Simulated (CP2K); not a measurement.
# MNDO run of CH7FOSiSn (SMILES [F][SnH2][O]C[SiH3])

Aim: the vertical singlet–triplet gap of CH7FOSiSn at MNDO, from 2 runs. 

Program for the calculation: CP2K 2026.2.

2 further runs of the same task are left out: 2 set aside as unsound or not needed.

### Step 1. The system as given

CH7FOSiSn: 12 atoms, total charge 0, spin state singlet. As SMILES, `[F][SnH2][O]C[SiH3]`. The shape comes from a force field and isn't a relaxed structure. This is one conformer, not always the lowest.

Bond lengths: F1–Sn2 1.881 Å, Sn2–O3 1.989 Å, O3–C4 1.368 Å, C4–Si5 1.829 Å, Sn2–H6 1.764 Å, Sn2–H7 1.758 Å, C4–H8 1.141 Å, C4–H9 1.154 Å, Si5–H10 1.458 Å, Si5–H11 1.442 Å, Si5–H12 1.498 Å. Some angles: F1–Sn2–O3 107.7°, Sn2–O3–C4 110.6°, O3–C4–Si5 116.4°, F1–Sn2–H6 109.7°, F1–Sn2–H7 110.6°, O3–Sn2–H6 110.5°, O3–Sn2–H7 110.0°, O3–C4–H8 110.2°, O3–C4–H9 104.9°, Si5–C4–H8 110.3°.

### Step 2. Energy and forces at MNDO

job.py

```python
import numpy as np
from ase import Atoms
from ase.calculators.cp2k import CP2K

atoms = Atoms(['F', 'Sn', 'O', 'C', 'Si', 'H', 'H', 'H', 'H', 'H', 'H', 'H'],
              positions=[(-2.180300, 2.383600, 0.508500),
                         (-0.364800, 1.894000, 0.553900),
                         (-0.256800, 0.035400, 1.252800),
                         (-0.517400, -0.868700, 0.259100),
                         (0.923000, -1.457300, -0.702000),
                         (0.522800, 3.001400, 1.601100),
                         (0.337600, 1.972800, -1.056100),
                         (-1.322400, -0.463500, -0.441000),
                         (-1.027300, -1.756100, 0.792800),
                         (1.541700, -0.306800, -1.349500),
                         (0.512200, -2.459500, -1.654700),
                         (1.908800, -2.030400, 0.269200)])
atoms.set_cell([12.1, 13.5, 11.3])
atoms.center()
cp2k_input = """
&FORCE_EVAL
  METHOD Quickstep
  &DFT
    # Quickstep
    &QS
      METHOD MNDO
      EPS_DEFAULT 1.0E-10
      &SE
        &COULOMB
          CUTOFF [angstrom] 50
          RC_RANGE [angstrom] 0
        &END COULOMB
        &EXCHANGE
          CUTOFF [angstrom] 50
          RC_RANGE [angstrom] 0
        &END EXCHANGE
      &END SE
    &END QS
    # cluster boundary conditions
    &POISSON
      PERIODIC NONE
      POISSON_SOLVER ANALYTIC
    &END POISSON
    &SCF
      SCF_GUESS ATOMIC
      EPS_SCF 1.0E-06
      MAX_SCF 150
      ADDED_MOS 4
      &DIAGONALIZATION
        ALGORITHM STANDARD
      &END DIAGONALIZATION
      &MIXING
        METHOD DIRECT_P_MIXING
        ALPHA 0.4
      &END MIXING
    &END SCF
    &PRINT
      &MOMENTS
        PERIODIC F
        REFERENCE COM
        MAX_MOMENT 1
      &END MOMENTS
      &MO ON
        ENERGIES T
        OCCUPATION_NUMBERS T
        NDIGITS 6
        &EACH
          QS_SCF 0
        &END EACH
        ADD_LAST NUMERIC
      &END MO
      &HIRSHFELD OFF
      &END HIRSHFELD
    &END PRINT
  &END DFT
  &SUBSYS
  &END SUBSYS
&END FORCE_EVAL
"""
calc = CP2K(command="cp2k.psmp -s", label="qs", inp=cp2k_input, basis_set=None, basis_set_file=None, potential_file=None, pseudo_potential=None, xc=None, cutoff=None, max_scf=None, charge=None, uks=False,
            force_eval_method=None, print_level="LOW", poisson_solver=None, stress_tensor=False)
atoms.calc = calc
print("E / eV:", round(atoms.get_potential_energy(), 6))
forces = atoms.get_forces()
print(np.array2string(forces, precision=5, suppress_small=True))
print("largest force / (eV/A): %.4f" % np.linalg.norm(forces, axis=1).max())
```

On the command line:

```bash
$ OMP_NUM_THREADS=1 python job.py
```

The program printed:

```text
E / eV: -1209.409647
[[-0.49249 -0.01089  0.02312]
 [ 3.15991  2.24572 -0.42807]
 [ 0.14338  0.8885   0.4031 ]
 [-1.17481 -1.38522 -0.33373]
 [ 1.55379 -0.52369  0.32174]
 [-1.29097 -1.37776 -1.04867]
 [-1.10241 -0.12123  1.73403]
 [ 0.30089 -0.5766   0.14135]
 [ 0.39039  0.50164 -0.66146]
 [-0.59668 -1.25112  0.48714]
 [ 0.37146  0.93848  0.80525]
 [-1.26246  0.67216 -1.44382]]
largest force / (eV/A): 3.9002
```

qs.out:

```text
CP2K| version string:                                       CP2K version 2026.2
 CP2K| Input file name                                                    qs.inp

[... 19 lines left out ...]
 *** WARNING in qs_kind_types.F:2264 :: Information provided in the input ***
[... 8 lines left out ...]
 *** WARNING in qs_kind_types.F:2264 :: Information provided in the input ***
[... 79 lines left out ...]
  *** SCF run converged in    18 steps ***
[... 23 lines left out ...]
 SE_DIPOLE| Dipole type                                             non-periodic
[... 2 lines left out ...]
 SE_DIPOLE| Derivative [a.u.]       0.00000000       0.00000000       0.00000000
[... 27 lines left out ...]
 -------------------------------------------------------------------------------
```

Wall time 0.89 s (1 thread of Arm Neoverse V1, shared host).

### Step 3. The triplet at the same level

cp2k_ase.py

```python
import numpy as np
from ase import Atoms
from ase.calculators.cp2k import CP2K

atoms = Atoms(['F', 'Sn', 'O', 'C', 'Si', 'H', 'H', 'H', 'H', 'H', 'H', 'H'],
              positions=[(-2.180300, 2.383600, 0.508500),
                         (-0.364800, 1.894000, 0.553900),
                         (-0.256800, 0.035400, 1.252800),
                         (-0.517400, -0.868700, 0.259100),
                         (0.923000, -1.457300, -0.702000),
                         (0.522800, 3.001400, 1.601100),
                         (0.337600, 1.972800, -1.056100),
                         (-1.322400, -0.463500, -0.441000),
                         (-1.027300, -1.756100, 0.792800),
                         (1.541700, -0.306800, -1.349500),
                         (0.512200, -2.459500, -1.654700),
                         (1.908800, -2.030400, 0.269200)])
atoms.set_cell([12.1, 13.5, 11.3])
atoms.center()
template = """
&FORCE_EVAL
  METHOD Quickstep
  &DFT
    CHARGE 0
    MULTIPLICITY 3
    UKS T
    ! Quickstep
    &QS
      METHOD MNDO
      EPS_DEFAULT 1.0E-10
      &SE
        &COULOMB
          CUTOFF [angstrom] 50
          RC_RANGE [angstrom] 0
        &END COULOMB
        &EXCHANGE
          CUTOFF [angstrom] 50
          RC_RANGE [angstrom] 0
        &END EXCHANGE
      &END SE
    &END QS
    &POISSON
      PERIODIC NONE
      POISSON_SOLVER ANALYTIC
    &END POISSON
    ! SCF settings
    &SCF
      SCF_GUESS ATOMIC
      EPS_SCF 1.0E-06
      MAX_SCF 100
      ADDED_MOS 8
      &DIAGONALIZATION
        ALGORITHM STANDARD
      &END DIAGONALIZATION
      &MIXING
        METHOD DIRECT_P_MIXING
        ALPHA 0.4
      &END MIXING
    &END SCF
    ! extra output
    &PRINT
      &MOMENTS
        PERIODIC F
        REFERENCE COM
        MAX_MOMENT 1
      &END MOMENTS
      &MO ON
        ENERGIES T
        OCCUPATION_NUMBERS T
        NDIGITS 6
        &EACH
          QS_SCF 0
        &END EACH
        ADD_LAST NUMERIC
      &END MO
      &HIRSHFELD OFF
      &END HIRSHFELD
    &END PRINT
  &END DFT
  ! atoms, cell and kinds
  &SUBSYS
  &END SUBSYS
&END FORCE_EVAL
"""
calc = CP2K(command="cp2k.psmp -s", label="molecule", inp=template, basis_set=None, basis_set_file=None, potential_file=None, pseudo_potential=None, xc=None, cutoff=None, max_scf=None, charge=None, uks=False,
            force_eval_method=None, print_level="LOW", poisson_solver=None, stress_tensor=False)
atoms.calc = calc
e = atoms.get_potential_energy()
f = atoms.get_forces()
print(f"energy = {e:.6f} eV")
print("forces (eV/angstrom):")
for s, v in zip(atoms.get_chemical_symbols(), f):
    print(f"{s:2s} {v[0]:10.5f} {v[1]:10.5f} {v[2]:10.5f}")
```

On the command line:

```bash
$ OMP_NUM_THREADS=1 python cp2k_ase.py
```

The program printed:

```text
energy = -1207.846350 eV
forces (eV/angstrom):
F    -0.67936    0.19248    0.00565
Sn    2.82557    4.54936   -0.97421
O     0.02062   -3.46177   -0.54748
C    -1.91741   -0.00262    2.12027
Si    2.46786   -0.42856   -0.36779
H    -1.17623   -1.01827   -0.90070
H    -0.84822   -0.00068    1.13890
H     0.56245   -0.38945    0.03152
H     0.61572    0.28493   -0.67968
H    -0.67849   -1.39404    0.58308
H     0.24361    0.97351    0.95926
H    -1.43610    0.69511   -1.36882
```

molecule.out:

```text
CP2K| version string:                                       CP2K version 2026.2
 CP2K| Input file name                                              molecule.inp

[... 19 lines left out ...]
 *** WARNING in qs_kind_types.F:2264 :: Information provided in the input ***
[... 8 lines left out ...]
 *** WARNING in qs_kind_types.F:2264 :: Information provided in the input ***
[... 95 lines left out ...]
  *** SCF run converged in    29 steps ***
[... 35 lines left out ...]
 SE_DIPOLE| Dipole type                                             non-periodic
[... 2 lines left out ...]
 SE_DIPOLE| Derivative [a.u.]       0.00000000       0.00000000       0.00000000
[... 27 lines left out ...]
 -------------------------------------------------------------------------------
```

Wall time 0.95 s (1 thread of Arm Neoverse V1, shared host).

### Step 4. Results

At MNDO:

| quantity | value |
| --- | --- |
| singlet: total energy | -44.44499 Eh |
| singlet: dipole moment | 2.74 D |
| singlet: HOMO energy | -10.33 eV |
| singlet: LUMO energy | -1.91 eV |
| singlet: HOMO–LUMO gap | 8.42 eV |
| singlet: heat of formation | -32.1 kcal/mol |
| triplet: total energy | -44.38754 Eh |
| triplet: dipole moment | 6.37 D |
| triplet: HOMO energy (highest over α and β) | -8.30 eV |
| triplet: LUMO energy (lowest over α and β) | -2.59 eV |
| triplet: heat of formation | 4.0 kcal/mol |
| vertical energy of the triplet above the singlet | 1.563 eV |

**Reading.** At this shape the triplet lies 1.56 eV (36 kcal/mol) above the singlet.
